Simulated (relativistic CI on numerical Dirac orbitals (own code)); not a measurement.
# Ions of copernicium: ground levels and radial parameters

Each member is run with a single configuration, to see the trend of ground level, magnetic moment, spin-orbit coupling and shell size.

The numbers are computed with relativistic CI on numerical Dirac orbitals (own code) version 3 (Dirac-Coulomb-Breit CI, KLI orbitals optimised for each configuration, model QED (radiative potential, 1s self-energy scaled to tabulated hydrogen-like ionisation energies), valence Slater integrals scaled by 0.9), except any that are marked as measured or tabulated.

### Step 1. The atom as given

```
members      : Cn⁸⁹⁺ [Ar] 3d5, Cn⁹⁰⁺ [Ar] 3d4, Cn⁹¹⁺ [Ar] 3d3, Cn⁹²⁺ [Ar] 3d2, Cn⁹³⁺ [Ar] 3d, Cn⁹⁵⁺ [Ne] 3s2 3p5, Cn⁹⁶⁺ [Ne] 3s2 3p4
Slater scale : 0.9
```

### Step 2. Cn⁸⁹⁺, [Ar] 3d5

Settings, as recorded:

```ini
atom Cn  Z=112  charge=89  electrons=23
nucleus A=285  rms_radius_fm=6.0716
hamiltonian dirac-coulomb  breit=on  qed=on  c_scale=1
orbitals kli  potential=per-configuration
slater_scale 0.9
correlation none
mixing on
configurations
  [Ar] 3d5
end
```

Run with:

```console
python run_levels.py task.json out
```

One command runs all members of the session, one after another, from task.json.

Results of the run (chosen fields of its result record, rounded):

```text
{
  "status": "converged",
  "levels [i, E_cm, J2, conf, term, w_term, jj, w_jj, g, tau_s]": [
    [0, 0, 5, "3d5", "2D", 0.2941, "3d5/2", 0.9987, 1.185, "-"],
    [1, 3845796.9, 5, "3d5", "4P", 0.2693, "3d3/2^3 3d5/2^2", 0.9977, 1.28, 6.655e-10],
    [2, 3938067.7, 11, "3d5", "2H", 0.4879, "3d3/2^3 3d5/2^2", 0.9996, 1.064, "-"],
    [3, 3960905.7, 7, "3d5", "4G", 0.282, "3d3/2^3 3d5/2^2", 0.9997, 1.143, 1.664e-09],
    [4, 4014321, 3, "3d5", "4D", 0.3572, "3d3/2^3 3d5/2^2", 0.9994, 1.067, 8.055e-10],
    [5, 4041009.2, 9, "3d5", "2G", 0.3986, "3d3/2^3 3d5/2^2", 0.999, 1.103, 1.832e-06],
    [6, 4113747.8, 5, "3d5", "2D", 0.4484, "3d3/2^3 3d5/2^2", 0.9979, 1.098, 1.153e-07],
    [7, 4160492.2, 7, "3d5", "2G", 0.3893, "3d3/2^3 3d5/2^2", 0.9991, 1.035, 2.435e-08]
  ],
  "lines, the strongest and those to the lowest levels [upper, lower, type, S_au, A_per_s, branching]": [
    [1, 0, "M1", 5.876, 1.502e+09, 0.9999],
    [3, 0, "M1", 2.865, 6.002e+08, 0.9988],
    [4, 0, "M1", 2.846, 1.241e+09, 1],
    [6, 0, "M1", 0.02176, 6.81e+06, 0.785],
    [7, 0, "M1", 0.169, 4.103e+07, 0.9992]
  ],
  "n_levels_all": 37,
  "total_energy [Ha]": -37231.827495,
  "configurations [conf, odd, states, E_av_cm, breit_Ha, qed_Ha, corr_Ha]": [
    ["3d5", 0, 252, 8.08097e+06, 68.77, 55.88, "-"]
  ],
  "radial 3d5 [Ha, bohr]": {"<r^-3>(3d)": 3315.0, "<r^1>(3d)": 0.10194, "<r^2>(3d)": 0.012046, "<r^4>(3d)": 0.00024355, "F2(3d,3d)": 4.5522, "F4(3d,3d)": 2.9388, "zeta(3d)": 7.3325}
}
```

Wall time 0.059 s (1 thread, shared host).

### Step 3. Cn⁹⁰⁺, [Ar] 3d4

Settings: those of step 2 with these lines changed.

```diff
@@ -1,2 +1,2 @@
-atom Cn  Z=112  charge=89  electrons=23
+atom Cn  Z=112  charge=90  electrons=22
 nucleus A=285  rms_radius_fm=6.0716
@@ -8,3 +8,3 @@
 configurations
-  [Ar] 3d5
+  [Ar] 3d4
 end
```

Main fields:

```text
{
  "status": "converged",
  "levels [i, E_cm, J2, conf, term, w_term, jj, w_jj, g, tau_s]": [
    [0, 0, 0, "3d4", "3P", 0.6214, "3d3/2^4", 0.9994, "-", "-"],
    [1, 3945300.1, 2, "3d4", "5D", 0.5008, "3d3/2^3 3d5/2", 0.9995, 1.473, 7.592e-10],
    [2, 4052091.9, 8, "3d4", "1G", 0.2827, "3d3/2^3 3d5/2", 0.9994, 1.023, "-"],
    [3, 4140744.7, 4, "3d4", "1D", 0.2295, "3d3/2^3 3d5/2", 0.998, 1.139, 7.71e-07],
    [4, 4173239.9, 6, "3d4", "3F", 0.3291, "3d3/2^3 3d5/2", 0.9984, 1.058, 9.368e-05],
    [5, 7983888.8, 4, "3d4", "5D", 0.636, "3d3/2^2 3d5/2^2", 0.9985, 1.348, 4.801e-10],
    [6, 8006115.4, 8, "3d4", "3H", 0.4103, "3d3/2^2 3d5/2^2", 0.9993, 1.102, 7.577e-10],
    [7, 8009435, 0, "3d4", "5D", 0.6833, "3d3/2^2 3d5/2^2", 0.9991, "-", 3.86e-10]
  ],
  "lines, the strongest and those to the lowest levels [upper, lower, type, S_au, A_per_s, branching]": [
    [1, 0, "M1", 2.385, 1.317e+09, 1],
    [3, 0, "E2", 4.535e-05, 1.237e+06, 0.9534],
    [3, 1, "M1", 1.502, 6.051e+04, 0.04665],
    [4, 2, "M1", 1.52, 1.042e+04, 0.9758],
    [5, 1, "M1", 4.757, 1.691e+09, 0.8116]
  ],
  "n_levels_all": 34,
  "total_energy [Ha]": -36740.350201,
  "configurations [conf, odd, states, E_av_cm, breit_Ha, qed_Ha, corr_Ha]": [
    ["3d4", 0, 210, 9.81266e+06, 68.17, 55.89, "-"]
  ],
  "radial 3d4 [Ha, bohr]": {"<r^-3>(3d)": 3352.3, "<r^1>(3d)": 0.10146, "<r^2>(3d)": 0.011928, "<r^4>(3d)": 0.00023843, "F2(3d,3d)": 4.5765, "F4(3d,3d)": 2.9552, "zeta(3d)": 7.4196}
}
```

Run time: 0.061 s. Hardware: 1 thread, shared host.

### Step 4. Cn⁹¹⁺, [Ar] 3d3

Settings: those of step 3 with these lines changed.

```diff
@@ -1,2 +1,2 @@
-atom Cn  Z=112  charge=90  electrons=22
+atom Cn  Z=112  charge=91  electrons=21
 nucleus A=285  rms_radius_fm=6.0716
@@ -8,3 +8,3 @@
 configurations
-  [Ar] 3d4
+  [Ar] 3d3
 end
```

Main fields:

```text
{
  "status": "converged",
  "levels [i, E_cm, J2, conf, term, w_term, jj, w_jj, g, tau_s]": [
    [0, 0, 3, "3d3", "2D", 0.4457, "3d3/2^3", 0.9993, 0.7523, "-"],
    [1, 3996220.8, 5, "3d3", "4F", 0.7606, "3d3/2^2 3d5/2", 0.9995, 1.043, 7.91e-10],
    [2, 4072035.2, 3, "3d3", "4P", 0.3746, "3d3/2^2 3d5/2", 0.9995, 1.12, 1.021e-09],
    [3, 4076369.5, 9, "3d3", "2H", 0.5149, "3d3/2^2 3d5/2", 0.9997, 0.9946, 2.748e+04],
    [4, 4106210.7, 7, "3d3", "2G", 0.5052, "3d3/2^2 3d5/2", 0.9987, 1.004, 1.018e-06],
    [5, 4137440.7, 1, "3d3", "4P", 0.5425, "3d3/2^2 3d5/2", 0.9999, 1.726, 2.815e-09],
    [6, 4465493.4, 5, "3d3", "2D", 0.5574, "3d3/2^2 3d5/2", 0.9987, 1.163, 1.618e-08],
    [7, 8091082, 7, "3d3", "4F", 0.7488, "3d3/2 3d5/2^2", 0.9995, 1.123, 4.924e-10]
  ],
  "lines, the strongest and those to the lowest levels [upper, lower, type, S_au, A_per_s, branching]": [
    [1, 0, "M1", 4.407, 1.264e+09, 1],
    [2, 0, "M1", 2.15, 9.792e+08, 0.9994],
    [5, 0, "M1", 0.3696, 3.53e+08, 0.9938],
    [6, 0, "M1", 0.152, 6.084e+07, 0.9845],
    [7, 1, "M1", 6.944, 1.608e+09, 0.7916]
  ],
  "n_levels_all": 19,
  "total_energy [Ha]": -36221.690236,
  "configurations [conf, odd, states, E_av_cm, breit_Ha, qed_Ha, corr_Ha]": [
    ["3d3", 0, 120, 7.44177e+06, 67.58, 55.89, "-"]
  ],
  "radial 3d3 [Ha, bohr]": {"<r^-3>(3d)": 3390.0, "<r^1>(3d)": 0.10098, "<r^2>(3d)": 0.011811, "<r^4>(3d)": 0.00023346, "F2(3d,3d)": 4.6008, "F4(3d,3d)": 2.9716, "zeta(3d)": 7.5077}
}
```

It took 0.058 s on 1 thread, shared host.

### Step 5. Cn⁹²⁺, [Ar] 3d2

Settings: those of step 4 with these lines changed.

```diff
@@ -1,2 +1,2 @@
-atom Cn  Z=112  charge=91  electrons=21
+atom Cn  Z=112  charge=92  electrons=20
 nucleus A=285  rms_radius_fm=6.0716
@@ -8,3 +8,3 @@
 configurations
-  [Ar] 3d3
+  [Ar] 3d2
 end
```

Main fields:

```text
{
  "status": "converged",
  "levels [i, E_cm, J2, conf, term, w_term, jj, w_jj, g, tau_s]": [
    [0, 0, 4, "3d2", "3F", 0.6864, "3d3/2^2", 0.9997, 0.7594, "-"],
    [1, 331423.49, 0, "3d2", "3P", 0.6237, "3d3/2^2", 0.9994, "-", 0.02351],
    [2, 4121687.8, 6, "3d2", "3F", 1, "3d3/2 3d5/2", 1, 1.052, 8.405e-10],
    [3, 4254157, 4, "3d2", "3P", 0.5024, "3d3/2 3d5/2", 0.9997, 1.139, 1.863e-09],
    [4, 4282230.3, 8, "3d2", "1G", 0.7807, "3d3/2 3d5/2", 0.9994, 1.023, 1.501e-06],
    [5, 4339558, 2, "3d2", "3P", 1, "3d3/2 3d5/2", 1, 1.472, 1.291e-09],
    [6, 8339625.1, 8, "3d2", "3F", 0.7807, "3d5/2^2", 0.9994, 1.165, 6.603e-10],
    [7, 8469220.2, 4, "3d2", "1D", 0.4781, "3d5/2^2", 0.9999, 1.173, 6.496e-10]
  ],
  "lines, the strongest and those to the lowest levels [upper, lower, type, S_au, A_per_s, branching]": [
    [2, 0, "M1", 4.408, 1.189e+09, 0.9997],
    [3, 0, "M1", 1.288, 5.35e+08, 0.9968],
    [5, 0, "M1", 0.1064, 7.821e+07, 0.101],
    [5, 1, "M1", 1.201, 6.954e+08, 0.8978],
    [6, 2, "M1", 5.072, 1.141e+09, 0.7532]
  ],
  "n_levels_all": 9,
  "total_energy [Ha]": -35694.479592,
  "configurations [conf, odd, states, E_av_cm, breit_Ha, qed_Ha, corr_Ha]": [
    ["3d2", 0, 45, 5.07097e+06, 67.02, 55.9, "-"]
  ],
  "radial 3d2 [Ha, bohr]": {"<r^-3>(3d)": 3428.1, "<r^1>(3d)": 0.10051, "<r^2>(3d)": 0.011696, "<r^4>(3d)": 0.00022864, "F2(3d,3d)": 4.6249, "F4(3d,3d)": 2.9879, "zeta(3d)": 7.5966}
}
```

Run time: 0.058 s. Hardware: 1 thread, shared host.

### Step 6. Cn⁹³⁺, [Ar] 3d

Settings: those of step 5 with these lines changed.

```diff
@@ -1,2 +1,2 @@
-atom Cn  Z=112  charge=92  electrons=20
+atom Cn  Z=112  charge=93  electrons=19
 nucleus A=285  rms_radius_fm=6.0716
@@ -8,3 +8,3 @@
 configurations
-  [Ar] 3d2
+  [Ar] 3d
 end
```

Main fields:

```text
{
  "status": "converged",
  "levels [i, E_cm, J2, conf, term, w_term, jj, w_jj, g, tau_s]": [
    [0, 0, 3, "3d", "2D", 1, "3d3/2", 1, 0.7657, "-"],
    [1, 4225098.7, 5, "3d", "2D", 1, "3d5/2", 1, 1.169, 1.275e-09]
  ],
  "lines, the strongest and those to the lowest levels [upper, lower, type, S_au, A_per_s, branching]": [
    [1, 0, "M1", 2.31, 7.834e+08, 0.9986]
  ],
  "n_levels_all": 2,
  "total_energy [Ha]": -35157.904555,
  "configurations [conf, odd, states, E_av_cm, breit_Ha, qed_Ha, corr_Ha]": [
    ["3d", 0, 10, 2.53506e+06, 66.48, 55.9, "-"]
  ],
  "radial 3d [Ha, bohr]": {"<r^-3>(3d)": 3466.5, "<r^1>(3d)": 0.10005, "<r^2>(3d)": 0.011584, "<r^4>(3d)": 0.00022397, "zeta(3d)": 7.6865}
}
```

Run time: 0.049 s. Hardware: 1 thread, shared host.

### Step 7. Cn⁹⁵⁺, [Ne] 3s2 3p5

Settings: those of step 6 with these lines changed.

```diff
@@ -1,2 +1,2 @@
-atom Cn  Z=112  charge=93  electrons=19
+atom Cn  Z=112  charge=95  electrons=17
 nucleus A=285  rms_radius_fm=6.0716
@@ -8,3 +8,3 @@
 configurations
-  [Ar] 3d
+  [Ne] 3s2 3p5
 end
```

Main fields:

```text
{
  "status": "converged",
  "levels [i, E_cm, J2, conf, term, w_term, jj, w_jj, g, tau_s]": [
    [0, 0, 3, "3p5", "2P*", 1, "3p3/2^3", 1, 1.299, "-"],
    [1, 23785905, 1, "3p5", "2P*", 1, "3p1/2 3p3/2^4", 1, 0.613, 4.106e-12]
  ],
  "lines, the strongest and those to the lowest levels [upper, lower, type, S_au, A_per_s, branching]": [
    [1, 0, "M1", 1.08, 1.96e+11, 0.8046],
    [1, 0, "E2", 0.0001116, 4.759e+10, 0.1954]
  ],
  "n_levels_all": 2,
  "total_energy [Ha]": -34043.341827,
  "configurations [conf, odd, states, E_av_cm, breit_Ha, qed_Ha, corr_Ha]": [
    ["3p5", 1, 6, 7.92864e+06, 64.67, 55.68, "-"]
  ],
  "radial 3p5 [Ha, bohr]": {"<r^-3>(3p)": 23737.0, "<r^1>(3p)": 0.10695, "<r^2>(3p)": 0.013485, "<r^4>(3p)": 0.00028868, "zeta(3p)": 72.278}
}
```

Run time: 0.045 s. Hardware: 1 thread, shared host.

### Step 8. Cn⁹⁶⁺, [Ne] 3s2 3p4

Settings, as recorded:

```ini
atom Cn  Z=112  charge=96  electrons=16
nucleus A=285  rms_radius_fm=6.0716
hamiltonian dirac-coulomb  breit=on  qed=on  c_scale=1
orbitals kli  potential=per-configuration
slater_scale 0.9
correlation none
mixing on
configurations
  [Ne] 3s2 3p4
end
```

Main fields:

```text
{
  "status": "converged",
  "levels [i, E_cm, J2, conf, term, w_term, jj, w_jj, g, tau_s]": [
    [0, 0, 4, "3p4", "3P", 0.67, "3p3/2^2", 1, 1.3, "-"],
    [1, 266398.11, 0, "3p4", "1S", 0.6627, "3p3/2^2", 1, "-", 0.03738],
    [2, 23892193, 2, "3p4", "3P", 1, "3p1/2 3p3/2^3", 1, 1.47, 3.916e-12],
    [3, 23988382, 4, "3p4", "1D", 0.67, "3p1/2 3p3/2^3", 1, 1.126, 6.98e-12],
    [4, 48061321, 0, "3p4", "3P", 0.6627, "3p3/2^4", 1, "-", 1.965e-12]
  ],
  "lines, the strongest and those to the lowest levels [upper, lower, type, S_au, A_per_s, branching]": [
    [2, 0, "M1", 1.357, 1.664e+11, 0.6517],
    [2, 1, "M1", 0.5463, 6.478e+10, 0.2537],
    [3, 0, "M1", 1.342, 9.991e+10, 0.6974],
    [3, 0, "E2", 0.0001915, 3.408e+10, 0.2379],
    [4, 2, "M1", 1.073, 4.086e+11, 0.8028]
  ],
  "n_levels_all": 5,
  "total_energy [Ha]": -33466.634939,
  "configurations [conf, odd, states, E_av_cm, breit_Ha, qed_Ha, corr_Ha]": [
    ["3p4", 0, 15, 1.59964e+07, 63.39, 55.45, "-"]
  ],
  "radial 3p4 [Ha, bohr]": {"<r^-3>(3p)": 23941.0, "<r^1>(3p)": 0.10658, "<r^2>(3p)": 0.013393, "<r^4>(3p)": 0.00028456, "F2(3p,3p)": 3.9818, "zeta(3p)": 72.8}
}
```

Wall time 0.05 s (1 thread, shared host).

### Step 9. The trend

```csv
ion,open shell,lowest level,LS (%),g,moment (μB),ζ (cm⁻¹),F² (cm⁻¹),<r> (bohr)
Cn⁸⁹⁺,3d,2D5/2 + 2F,29,1.185,3.51,1.609e+06,999095,0.102
Cn⁹⁰⁺,3d,3P0,62,-,0.00,1.628e+06,1004433,0.101
Cn⁹¹⁺,3d,2D3/2 + 4F,45,0.752,1.46,1.648e+06,1009754,0.101
Cn⁹²⁺,3d,3F2,69,0.759,1.86,1.667e+06,1015052,0.101
Cn⁹³⁺,3d,2D3/2,100,0.766,1.48,1.687e+06,-,0.100
Cn⁹⁵⁺,3p,2P°3/2,100,1.299,2.52,1.586e+07,-,0.107
Cn⁹⁶⁺,3p,3P2,67,1.300,3.19,1.598e+07,873906,0.107
```

ζ, F² and <r> are unscaled and averaged over j; the moment is g√(J(J+1)) of the lowest level.

### Step 10. Summary of results

| quantity | value |
| --- | --- |
| lowest levels | Cn⁸⁹⁺ 2D5/2 + 2F, Cn⁹⁰⁺ 3P0, Cn⁹¹⁺ 2D3/2 + 4F, Cn⁹²⁺ 3F2, Cn⁹³⁺ 2D3/2, Cn⁹⁵⁺ 2P°3/2, Cn⁹⁶⁺ 3P2 |
| largest moment | 3.51 μB (Cn⁸⁹⁺) |
| ζ, first and last | 3d 1.61e+06, 3p 1.60e+07 cm⁻¹ |
| <r>, first and last | 3d 0.102, 3p 0.107 bohr |

What this shows: The open shell changes along the series (3d, 3p), so ζ and <r> compare only within one shell. The largest moment belongs to Cn⁸⁹⁺. Some configurations were taken from lighter ions with as many electrons.
